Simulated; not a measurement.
# LaSe (rocksalt): exact exchange against the cheap answer, part 2 of 4

Aim: see how the gap and pressure of LaSe (rocksalt) move with the amount and range of exact exchange, and what each run costs.

DFT at several levels, plane waves, PAW. Earlier steps stand in the parts before.

## 3. HSE06 form (fraction 0.4)

Input file input.yaml:

```yaml
crystal:
  lattice:
    - [0.0, 3.0240000793, 3.0240000793]
    - [3.0240000793, 0.0, 3.0240000793]
    - [3.0240000793, 3.0240000793, 0.0]
  atoms:
    - { symbol: La, position: [0.5, 0.5, 0.5] }
    - { symbol: Se, position: [0.0, 0.0, 0.0] }
basis:
  ecutwfc: 420
  ecutrho_ratio: 4
kpoints:
  mp_grid: { grid: [6, 6, 6] }
hamiltonian:
  xc: { preset: hse06, exx: { coeff: 0.4, omega: 0.20787 } }
scf:
  occupations: { method: gaussian, width: 0.05 }
  n_extra_bands: 9
output:
  forces: true
  stress: true
  eigenvalues: true
  populations: true
  hubbard: { sites: [{ species: La, l: f }] }
  dos: { projected: true, de: 0.02 }
  write_density: true
  write_potential: true
  elf: true
  volumetric_format: npy
```

Run with:

```console
$ dft run input.yaml --threads 4 --pin off --max-ram 6144MiB --backend cpu --events-out ev --progress --plain --runs-dir out
```

Log:

```text
Warning: output.stress: scf.convergence.dr2_threshold = 1e-7 eV (the SCF's general default) is looser than the 2e-10 eV advised for a printed stress (1e-10 eV for each atom of the cell: 2). What an SCF threshold leaves in a stress goes as its square root, and in the free energy as the threshold itself, and one threshold admits the most on a small cell: of the crystals measured, under no hybrid functional and no lock of the moments, on runs that ended without the residual-converged pass, on stresses that held no estimate of that error, the worst erred by over 100 MPa in a component at 1e-7 eV an atom and by under 5 at 1e-10. Set scf.convergence.dr2_threshold to 2e-10 eV or tighter. The threshold is an SCF's pass mark: one that does not reach it within its budget of iterations ends unconverged, or closes short of it on a stop that the run arms, and scf.convergence.dr2_threshold's page says what that costs each kind of run
Warning: output.stress: scf.exx.energy_threshold = 1e-6 eV is looser than the 2e-8 eV advised for a stress under a hybrid functional (1e-8 eV for each atom of the cell: 2). Every SCF of the exchange loop can meet its threshold on dr2 while the loop round them stops early: no threshold on dr2 bounds what that leaves in the stress. Set scf.exx.energy_threshold to 2e-8 eV or tighter. The threshold is the loop's pass mark: a loop that does not reach it within its budget of cycles ends unconverged, and scf.exx.energy_threshold's page has the law
Warning: RAYON_NUM_THREADS=4 ignored (pool sized by the plan → 4); use --threads N
La: projections on atomic orbitals take those of the free atom [Kr 4d10] 4f0 5s2 5p6 5d1 6s2, of charge +0.00 (hamiltonian.pseudopotentials.projection_atoms); the dataset's partial waves leave at most 1.9e-5 of an orbital's norm unspanned inside its sphere
scf.n_extra_bands = 9 over 14 filled bands (N_el = 27.0): the run solves 23 bands
Engine: dft, x86_64-unknown-linux-gnu
Pseudopotentials: kind: paw
Pseudopotential: La, paw, valence charge 11, recommended cutoff 420 eV (normal), La.paw
Pseudopotential: Se, paw, valence charge 16, recommended cutoff 420 eV (normal), Se.paw
Functional definition: unnamed
  parameter a_1 = 0.4
  parameter omega_1 = 0.20787/angstrom
  exchange = pbe_x + (-a_1)*pbe_x_sr(omega_1) + a_1*exact_x_sr(omega_1)
  correlation = pbe_c
Crystal: 2 atoms, lattice volume = 55.306 Å³
Basis set: ecut = 420 eV, 1067 PW (Γ), exchange–correlation on 60×60×60 points (8 copies of the dense FFT grid, shifted against one another)
Bands: 23, of which v1, the nominal top of the filled ones, is band 14 counted from 1 (13 counted from 0)
Symmetry: 48 space group operations
Space group: Fm-3m (ITA 225), of the structure as read, at distance tolerance 3.8e-5 Å
k-points: 16 of 216
Non-local potential: La, projectors of the file, l = 0: 3, l = 1: 2, l = 2: 2, l = 3: 3
Non-local potential: Se, projectors of the file, l = 0: 2, l = 1: 2, l = 2: 3, l = 3: 1
PAW form: soft (Blöchl's): semilocal exchange-correlation on the pseudo side does not see the compensation charge
PAW frozen core: La, regenerated for the run's functional, and the local potential with it (the file was generated under x = pbe(κ = 0.804, μ = 0.2195149727645171), c = pbe(β = 0.06672455060314922))
PAW frozen core: Se, regenerated for the run's functional, and the local potential with it (the file was generated under x = pbe(κ = 0.804, μ = 0.2195149727645171), c = pbe(β = 0.06672455060314922))
PAW one-centre angular grid: La, 590 points (default); XC on 64 Gauss nodes
PAW one-centre angular grid: Se, 590 points (default); XC on 64 Gauss nodes
Initial density: superposition of atomic densities (neutral atoms: chi_scale 0, normalization atom), corrected by the library's trained network
Initial wavefunctions: pseudopotential atomic-orbital guess
Functional: x = pbe(κ = 0.804, μ = 0.2195149727645171), c = pbe(β = 0.06672455060314922), warm-up for x = pbe(κ = 0.804, μ = 0.2195149727645171) + 0.4 (exact − pbe) at short range (hse, ω = 0.20787 Å⁻¹), c = pbe(β = 0.06672455060314922)
SCF iter   1: F=—  HF=-11723.171608 eV  |F-HF|=—  |Δ(HF+E_count)|=         —  Δρ=2.54e-3  dr2=3.83e-3  ethr=1.77e-3  ⟨swp⟩=5.0  Hψ=1462  notcnv=0
preconditioner: auto → none  [insulator: Δε(μ)=0.063 eV  Ē_g=12.168 eV  σ=0.050 eV  W_gap=0.54  n_scr=14 (ndim 8)  ℏωp=19.3 eV  f_vac=0.000  D(μ)=1.32/eV (n_scr^D=8)]
iter 2 solved again at ethr=7.80e-7 eV; its pass at ethr=1.42e-5 eV (dr2=2.11e-4 eV) is discarded
SCF iter   2: F=—  HF=-11723.170506 eV  |F-HF|=—  |Δ(HF+E_count)|=   1.10e-3  Δρ=5.80e-4  dr2=2.16e-4  ethr=7.80e-7  ⟨swp⟩=3.4  Hψ=1785  notcnv=0
preconditioner: auto → Kerker (q_TF=auto, 2.421 Å⁻¹)  [metal: Δε(μ)=0.031 eV  Ē_g=12.115 eV  σ=0.050 eV  W_gap=0.31  n_scr=14 (ndim 8)  ℏωp=19.3 eV  f_vac=0.000  D(μ)=1.50/eV (n_scr^D=14)]
SCF iter   3: F=—  HF=-11723.170481 eV  |F-HF|=—  |Δ(HF+E_count)|=   2.46e-5  Δρ=3.38e-4  dr2=5.31e-5  ethr=7.80e-7  ⟨swp⟩=2.9  Hψ=616  notcnv=0
SCF iter   4: F=—  HF=-11723.170493 eV  |F-HF|=—  |Δ(HF+E_count)|=   1.16e-5  Δρ=6.71e-5  dr2=1.33e-6  ethr=1.97e-7  ⟨swp⟩=4.2  Hψ=705  notcnv=0
SCF iter   5: F=—  HF=-11723.170494 eV  |F-HF|=—  |Δ(HF+E_count)|=   6.73e-7  Δρ=3.29e-5  dr2=3.78e-7  ethr=4.93e-9  ⟨swp⟩=4.2  Hψ=851  notcnv=0
SCF iter   6: F=—  HF=-11723.170494 eV  |F-HF|=—  |Δ(HF+E_count)|=   2.66e-7  Δρ=9.13e-6  dr2=5.43e-8  ethr=1.40e-9  ⟨swp⟩=3.4  Hψ=666  notcnv=0
SCF iter   7: F=—  HF=-11723.170494 eV  |F-HF|=—  |Δ(HF+E_count)|=   1.58e-9  Δρ=1.79e-6  dr2=2.18e-9  ethr=2.01e-10  ⟨swp⟩=3.8  Hψ=686  notcnv=0
SCF iter   8: F=-11723.170494 eV  HF=-11723.170494 eV  |F-HF|=6.91e-10  |Δ(HF+E_count)|=   2.45e-9  Δρ=9.99e-7  dr2=9.20e-10  ethr=8.06e-12  ⟨swp⟩=4.6  Hψ=914  notcnv=0
SCF 1 converged in 8 iterations: F = -11723.170494 eV  dr2 = 9.20e-10
Initial density: handed on by an earlier stage of this run
Initial wavefunctions: those handed on with the density
Functional: x = pbe(κ = 0.804, μ = 0.2195149727645171) + 0.4 (exact − pbe) at short range (hse, ω = 0.20787 Å⁻¹), c = pbe(β = 0.06672455060314922)
Exchange kernel: α = 0.4000, screened, ω = 0.2079 Å⁻¹, Wigner–Seitz truncation, v(0) = 1046.8254 eV·Å³, q-mesh 6×6×6, nearest image of the exchange supercell L = 25.66 Å, pair-density grid 18×18×18, without the augmentation charges, whose exchange is taken in its separable form by FFT convolution over the k-point mesh (sized by the pseudopotential files, 24×24×24 at the most), smooth part of the exact exchange by density-matrix convolution
Frozen-core exchange: fock
iter 1 solved again at ethr=3.46e-4 eV; its pass at ethr=1.00e-1 eV (dr2=9.35e-2 eV) is discarded
[... 1 line left out ...]
preconditioner: auto → none  [insulator: Δε(μ)=0.153 eV  Ē_g=9.264 eV  σ=0.050 eV  W_gap=0.75  n_scr=14 (ndim 8)  ℏωp=13.2 eV  f_vac=0.000  D(μ)=0.68/eV (n_scr^D=0)]
[... 1 line left out ...]
SCF iter   3: F=—  HF=-11733.256947 eV  |F-HF|=—  |Δ(HF+E_count)|=   6.35e-4  Δρ=1.55e-3  dr2=8.61e-4  ethr=1.92e-5  ⟨swp⟩=4.6  Hψ=1063  notcnv=0  defer=2
SCF iter   4: F=—  HF=-11733.257497 eV  |F-HF|=—  |Δ(HF+E_count)|=   5.50e-4  Δρ=4.34e-4  dr2=7.93e-5  ethr=2.14e-6  ⟨swp⟩=4.7  Hψ=1066  notcnv=0
SCF iter   5: F=-11733.257543 eV  HF=-11733.257544 eV  |F-HF|=1.01e-6  |Δ(HF+E_count)|=   4.73e-5  Δρ=2.86e-5  dr2=4.68e-7  ethr=2.03e-7  ⟨swp⟩=4.5  Hψ=1063  notcnv=0
SCF 2 stopped early in 5 iterations: F = -11733.257543 eV  dr2 = 4.68e-7
hybrid outer 1: dexx = +3.684e-2 eV, tail = 4.26e-4 eV
Exchange kernel: α = 0.4000, screened, ω = 0.2079 Å⁻¹, Wigner–Seitz truncation, v(0) = 1046.8254 eV·Å³, q-mesh 6×6×6, nearest image of the exchange supercell L = 25.66 Å, pair-density grid 18×18×18, without the augmentation charges, whose exchange is taken in its separable form by FFT convolution over the k-point mesh (sized by the pseudopotential files, 24×24×24 at the most), smooth part of the exact exchange by density-matrix convolution
Frozen-core exchange: fock
SCF iter   1: F=—  HF=-11733.257116 eV  |F-HF|=—  |Δ(HF+E_count)|=         —  Δρ=1.33e-4  dr2=7.87e-6  ethr=7.89e-6  ⟨swp⟩=6.2  Hψ=1074  notcnv=0
preconditioner: auto → none  [insulator: Δε(μ)=0.183 eV  Ē_g=8.664 eV  σ=0.050 eV  W_gap=0.75  n_scr=14 (ndim 8)  ℏωp=13.2 eV  f_vac=0.000  D(μ)=0.67/eV (n_scr^D=0)]
SCF iter   2: F=—  HF=-11733.257119 eV  |F-HF|=—  |Δ(HF+E_count)|=   3.47e-6  Δρ=7.50e-5  dr2=2.01e-6  ethr=2.51e-8  ⟨swp⟩=4.8  Hψ=1094  notcnv=0
SCF iter   3: F=—  HF=-11733.257119 eV  |F-HF|=—  |Δ(HF+E_count)|=   3.04e-7  Δρ=1.88e-5  dr2=4.36e-7  ethr=7.37e-9  ⟨swp⟩=4.8  Hψ=984  notcnv=0  defer=2
SCF iter   4: F=—  HF=-11733.257119 eV  |F-HF|=—  |Δ(HF+E_count)|=   1.67e-7  Δρ=3.37e-6  dr2=5.07e-9  ethr=1.41e-9  ⟨swp⟩=4.9  Hψ=906  notcnv=0  defer=3
SCF iter   5: F=-11733.257119 eV  HF=-11733.257119 eV  |F-HF|=3.97e-9  |Δ(HF+E_count)|=   1.85e-9  Δρ=2.57e-6  dr2=4.50e-9  ethr=1.74e-11  ⟨swp⟩=5.8  Hψ=1397  notcnv=0  defer=2  reapply=1
SCF 3 converged in 5 iterations: F = -11733.257119 eV  dr2 = 4.50e-9
  Residual-converged pass: ⟨swp⟩=2.1  Hψ=551  notcnv=0  max |occ|·‖R‖ = 2.2e-6 eV (tolerance 2.4e-6 eV)  dr2=4.50e-9  dr2_onsite=9.62e-10  max |Δocc| = 1.3e-13
hybrid outer 2: dexx = +6.297e-6 eV, tail = 2.39e-7 eV, Δε = 7.86e-3 eV (about 3.80e-4 eV left of the loop's levels)
Exchange kernel: α = 0.4000, screened, ω = 0.2079 Å⁻¹, Wigner–Seitz truncation, v(0) = 1046.8254 eV·Å³, q-mesh 6×6×6, nearest image of the exchange supercell L = 25.66 Å, pair-density grid 18×18×18, without the augmentation charges, whose exchange is taken in its separable form by FFT convolution over the k-point mesh (sized by the pseudopotential files, 24×24×24 at the most), smooth part of the exact exchange by density-matrix convolution
Frozen-core exchange: fock
SCF iter   1: F=—  HF=-11733.257119 eV  |F-HF|=—  |Δ(HF+E_count)|=         —  Δρ=4.53e-6  dr2=6.86e-9  ethr=4.42e-9  ⟨swp⟩=7.6  Hψ=1160  notcnv=0
preconditioner: auto → none  [insulator: Δε(μ)=0.183 eV  Ē_g=8.660 eV  σ=0.050 eV  W_gap=0.75  n_scr=14 (ndim 8)  ℏωp=13.2 eV  f_vac=0.000  D(μ)=0.67/eV (n_scr^D=0)]
SCF iter   2: F=-11733.257119 eV  HF=-11733.257119 eV  |F-HF|=3.31e-10  |Δ(HF+E_count)|=   1.60e-9  Δρ=1.89e-6  dr2=8.17e-10  ethr=2.44e-11  ⟨swp⟩=5.9  Hψ=991  notcnv=0  defer=9
SCF 4 converged in 2 iterations: F = -11733.257119 eV  dr2 = 8.17e-10
  Residual-converged pass: ⟨swp⟩=3.4  Hψ=684  notcnv=0  max |occ|·‖R‖ = 2.4e-6 eV (tolerance 2.4e-6 eV)  dr2=8.14e-10  dr2_onsite=5.58e-11  max |Δocc| = 2.4e-13
hybrid outer 3: dexx = +3.946e-9 eV, tail = 2.06e-9 eV, Δε = 3.12e-4 eV (about 5.38e-5 eV left of the loop's levels), ΔF = 4.00e-29 eV/Å (tail 3.62e-29)
hybrid SCF converged: 3 outer / 12 inner (+8 warm-up), last move |dexx| = 3.95e-9 eV, tail = 2.06e-9 eV
Stability not checked: this state was not tested for a lower state beside it, because the functional holds exact exchange (a hybrid, or Hartree-Fock), whose exchange loop this test does not read (fock_operator; see scf.lower_state_search)
Free energy (F): -11733.257119 eV
Frozen-core exchange: fock
Harris-Foulkes:  -11733.257119 eV  (|F-HF|=3.31e-10)
Internal energy: -11733.256285 eV  (E = F + TS)
E sigma→0 (E₀):  -11733.256702 eV
Entropy (-TS):   -0.000834 eV (-0.417 meV/atom)
Fermi energy:    12.765715 eV
--- Per-component energies (eV) ---
  E_band       = -478.204017
  E_kinetic    = 311.521890
  E_local      = -2797.549352  (includes V_loc(G=0)·N_el)
  E_nonlocal   = -504.231023
  E_hartree    = 1352.162091
  E_xc         = -169.765052
  E_vxc        = -170.022149  (∫ρ·V_xc dr)
  E_exx        = -144.666978  (= α·E_x^exact, valence–valence)
  E_paw        = -7264.429112  (= ΣΔE_a)
  E_vpaw       = 267.086753  (= ΣTr[D̂ρ^β])
  E_aug_tail   = -0.000624  (compensation charges beyond the density's cutoff)
  E_ewald      = -2514.317766
  E_core_change = -1.980357  (= ΣΔE_core)
  E_smearing   = -0.000834  (= −TS)
  E_closure    = -0.000001  (closes the sum)
  Σ components = -11733.257119   (vs F -11733.257119, Δ=0.00e0)
--- Forces (eV/Å), atoms counted from 1 ---
  atom   1  La     0.00000000    -0.00000000    -0.00000000
  atom   2  Se     0.00000000    -0.00000000    -0.00000000
  max |Σ_I F_I| component: 4.92e-29 eV/Å
--- Stress (GPa, compression-positive) ---
        0.533695       0.000000       0.000000
        0.000000       0.533695       0.000000
       -0.000000       0.000000       0.533695
  P = ⅓ Tr σ = 0.5337 GPa (5.337 kbar)
--- Band table (eV; the first three rows and the last of 16) ---
  k-point 0: bands = ["-42.8460", "-42.8460", "-42.8409", "-42.8409", "-42.8409", "-25.5066", "-7.2523", "-7.2523", "-7.2523", "-4.4638", "8.4906", "8.4906", "8.4906", "12.6497", "12.6497", "12.6497", "13.8029", "13.8029", "14.0746", "15.9027", "17.4617", "17.4617", "17.4617"]
  k-point 1: bands = ["-42.8460", "-42.8460", "-42.8409", "-42.8409", "-42.8409", "-25.4903", "-7.6515", "-7.2606", "-7.2606", "-3.9640", "7.4110", "7.8744", "7.8744", "12.7419", "13.1558", "13.1558", "14.8665", "14.8665", "15.3545", "16.5140", "17.4184", "17.4184", "17.4683"]
  k-point 2: bands = ["-42.8459", "-42.8459", "-42.8408", "-42.8408", "-42.8408", "-25.4575", "-8.2393", "-7.2769", "-7.2769", "-3.1497", "5.8790", "6.9967", "6.9967", "13.4317", "14.4507", "14.4507", "16.6416", "16.6416", "16.9051", "17.1402", "17.1402", "17.2021", "17.4814"]
  k-point 15: bands = ["-42.8459", "-42.8459", "-42.8409", "-42.8408", "-42.8407", "-25.4190", "-7.8008", "-7.6800", "-7.6036", "-3.7976", "6.9593", "7.3637", "7.6348", "11.9037", "14.8541", "15.9095", "16.6162", "16.8900", "17.0163", "17.1002", "17.3421", "17.4268", "17.5199"]
--- Löwdin populations: 2 sites ---
  site symbol       q [e]
     0     La     10.6939
     1     Se     16.2441
  spilling = 0.002298 (of n_electrons = 27.000000)
--- Occupation matrices: 1 shell (Löwdin-built; ε = 2.00e-2, provisional) ---
  La0 f_4F: site group Oh (m-3m)
  La0 f_4F -      Tr n = 0.0659  λ = 0.005 0.006 0.006 0.006 0.014 0.014 0.014  [7× z3 0.14 (T1u 0.43) T1u(0.43)]
  Tr n, λ and their labels are of the run-group-symmetrised matrices; stabiliser: 96 of 96 elements of G0×{1,Θ} (closed), max defect 6.3e-17 at τ = 4.2e-3
```

Run time: 30 s. Hardware: 4 threads of Intel Xeon Platinum 8175M at 2.50GHz (Skylake/Cascade Lake), shared host; peak memory 2 GiB.

In short: volume 27.653 Å³/atom, pressure 0.53 GPa, no gap.

Counts of states by energy window, in eV from the Fermi level:

```csv
from,to,total,La 5d,Se 4p,La 4f
-7,-6,1.56,0.28,1.03,0.01
-6,-5,3.64,0.74,2.69,0.04
-5,-4,0.69,0.08,0.56,0.02
-4,-3,0.00,0.00,0.00,0.00
-3,-2,0.02,0.02,0.00,0.00
-2,-1,0.29,0.25,0.02,0.01
-1,0,0.74,0.59,0.06,0.05
0,1,1.08,0.79,0.07,0.10
1,2,1.20,0.87,0.04,0.13
2,3,2.52,1.61,0.14,0.42
3,4,3.96,1.74,0.15,1.48
```

The projection uses the shells of the potentials' files: it has no valence p orbitals on La, so such weight is missing from the shares.

The maps below are laid out on this run's own conventional cell (a, b, c = 6.048, 6.048, 6.048 Å).

Density in a lattice plane of the grid's cell (edges 6.05 and 6.05 Å, at 0.000 of the third edge), which holds La and Se.

Ten even steps from ' ' (0.07 e/Å³) to '@' (45.44 e/Å³):
```
==::                                          ::
                                                
                                                
                                                
                                                
                                                
                                                
                                                
                      ::==::                    
                    ..++@@++..                  
                      ::==::                    
                                                
                                                
                                                
                                                
                                                
                                                
                                                
==::                                          ::
@@++..                                      ..++
```
Columns run along the first of these edges and rows up along the second, over one cell in 24 and 20 even steps from the bottom left corner. Atoms in the plane (fractional): La at (0.00, 0.50), La at (0.50, 0.00), Se at (0.00, 0.00), Se at (0.50, 0.50).

ELF in the same plane.

Values, 12 rows by 12 columns:
```
0.55 0.75 0.75 0.16 0.57 0.81 0.55 0.82 0.57 0.16 0.75 0.75
0.76 0.75 0.59 0.13 0.16 0.57 0.69 0.57 0.16 0.13 0.59 0.75
0.18 0.16 0.13 0.10 0.13 0.16 0.18 0.16 0.13 0.10 0.13 0.16
0.69 0.57 0.16 0.13 0.59 0.75 0.76 0.75 0.59 0.13 0.16 0.57
0.55 0.81 0.57 0.16 0.75 0.75 0.55 0.75 0.75 0.16 0.57 0.82
0.02 0.55 0.69 0.18 0.76 0.55 0.08 0.55 0.76 0.18 0.69 0.55
0.55 0.82 0.57 0.16 0.75 0.75 0.55 0.75 0.75 0.16 0.57 0.81
0.69 0.57 0.16 0.13 0.59 0.75 0.76 0.75 0.59 0.13 0.16 0.57
0.18 0.16 0.13 0.10 0.13 0.16 0.18 0.16 0.13 0.10 0.13 0.16
0.76 0.75 0.59 0.13 0.16 0.57 0.69 0.57 0.16 0.13 0.59 0.75
0.55 0.75 0.75 0.16 0.57 0.82 0.55 0.81 0.57 0.16 0.75 0.75
0.08 0.55 0.76 0.18 0.69 0.55 0.02 0.55 0.69 0.18 0.76 0.55
```
Columns run along the first of these edges and rows up along the second, over one cell in 12 and 12 even steps from the bottom left corner. Atoms in the plane (fractional): La at (0.00, 0.50), La at (0.50, 0.00), Se at (0.00, 0.00), Se at (0.50, 0.50).

Both are smooth fields of the valence electrons: close to the nuclei they are not physical.

The highest ELF values outside the cores: 0.79 in the shell around Se, 0.9 Å from Se.

(Part 2 of 4 ends here.)
